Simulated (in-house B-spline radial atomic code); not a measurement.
# Am¹⁷⁺: excited configurations

How much energy does it take to promote electrons of Am¹⁷⁺ to other shells? Each configuration is solved by itself and compared with the reference.

Method: non-relativistic Hartree-Fock, average of configuration, point nucleus, basis-set limit. Code: in-house B-spline radial atomic code version 1.

### Step 1. What is computed

| Property | Result |
| --- | --- |
| element | americium (Z = 95) |
| charge | +17 |
| electrons | 78 |
| configuration | [Xe] 4f14 5d10 |
| Hamiltonian | non-relativistic |
| nucleus | point |

The outer shells:

[Xe] 4f14 5d10
```
[Xe] core
4f [↑↓][↑↓][↑↓][↑↓][↑↓][↑↓][↑↓]
5d [↑↓][↑↓][↑↓][↑↓][↑↓]
```

Settings of the run:

```ini
Z = 95
electrons = 78.0
configuration = [Xe] 4f14 5d10
hamiltonian = nr
method = hf
spin_polarised = False
```

The reference is known from an earlier run: -27615.387746 hartree in all. Up to eight levels, counted from the top:

```
orbital  occupation  energy (eV)  <r> (bohr)
     3d          10     -4383.71      0.1355
     4s           2     -1624.33      0.3484
     4p           6     -1480.39      0.3474
     4d          10     -1213.76      0.3421
     4f          14      -842.06      0.3266
     5s           2      -605.45      0.7017
     5p           6      -544.37      0.7238
     5d          10      -433.52      0.7759
```

### Step 2. Run with [Kr] 4d9 4f13 5s2 5p6 5d10 5g1 6s1

Settings of the run:

```ini
Z = 95
electrons = 78.0
configuration = [Kr] 4d9 4f13 5s2 5p6 5d10 5g1 6s1
hamiltonian = nr
method = hf
spin_polarised = False
```

From the run's result record (rounded, not every field):

```text
{
  "status": "converged",
  "iterations": 9,
  "energy [hartree]": {"total": -27557.7456533, "kinetic": 27557.7457088, "nuclear": -64302.4975905, "coulomb": 9620.86423682, "exact_exchange": -433.858008449},
  "orbitals [hartree, bohr; first row names the columns]": [
    ["name", "occ", "eps", "<r>"],
    ["1s", 2.0, -3987.2275, 0.015914],
    ["2s", 2.0, -715.10656, 0.066495],
    ["2p", 6.0, -692.32843, 0.056103],
    ["3s", 2.0, -195.83888, 0.16483],
    ["3p", 6.0, -184.6427, 0.15634],
    ["3d", 10.0, -164.00202, 0.13555],
    ["4s", 2.0, -61.767407, 0.34603],
    ["4p", 6.0, -56.439814, 0.34473],
    ["4d", 9.0, -46.727427, 0.34038],
    ["4f", 13.0, -33.188196, 0.32085],
    ["5s", 2.0, -23.246366, 0.68715],
    ["5p", 6.0, -20.942377, 0.70737],
    ["5d", 10.0, -16.77226, 0.75135],
    ["5g", 1.0, -7.4440394, 1.1285],
    ["6s", 1.0, -11.065693, 1.2614]
  ],
  "sum_r [bohr^k]": {"-1": 676.8684, "1": 28.64132, "2": 18.25427},
  "energy_minus_base [hartree]": 57.6420924
}
```

Run time: 0.28 s. Hardware: 1 thread, shared host.

energy_minus_base is the energy less that of the reference run.

### Step 3. The excitation energies

| net move | configuration | energy above the reference (eV) | largest <r> (bohr) |
| --- | --- | --- | --- |
| 4d, 4f → 5g, 6s | [Kr] 4d9 4f13 5s2 5p6 5d10 5g1 6s1 | 1568.52 | 1.26 |

What this shows: The promotion costs 1568.52 eV. Koopmans' estimate of the ionisation threshold is 433.52 eV; 1 configuration exceeds it by over 2 % and could autoionise. These are averages over configurations, without correlation, not spectroscopic levels.
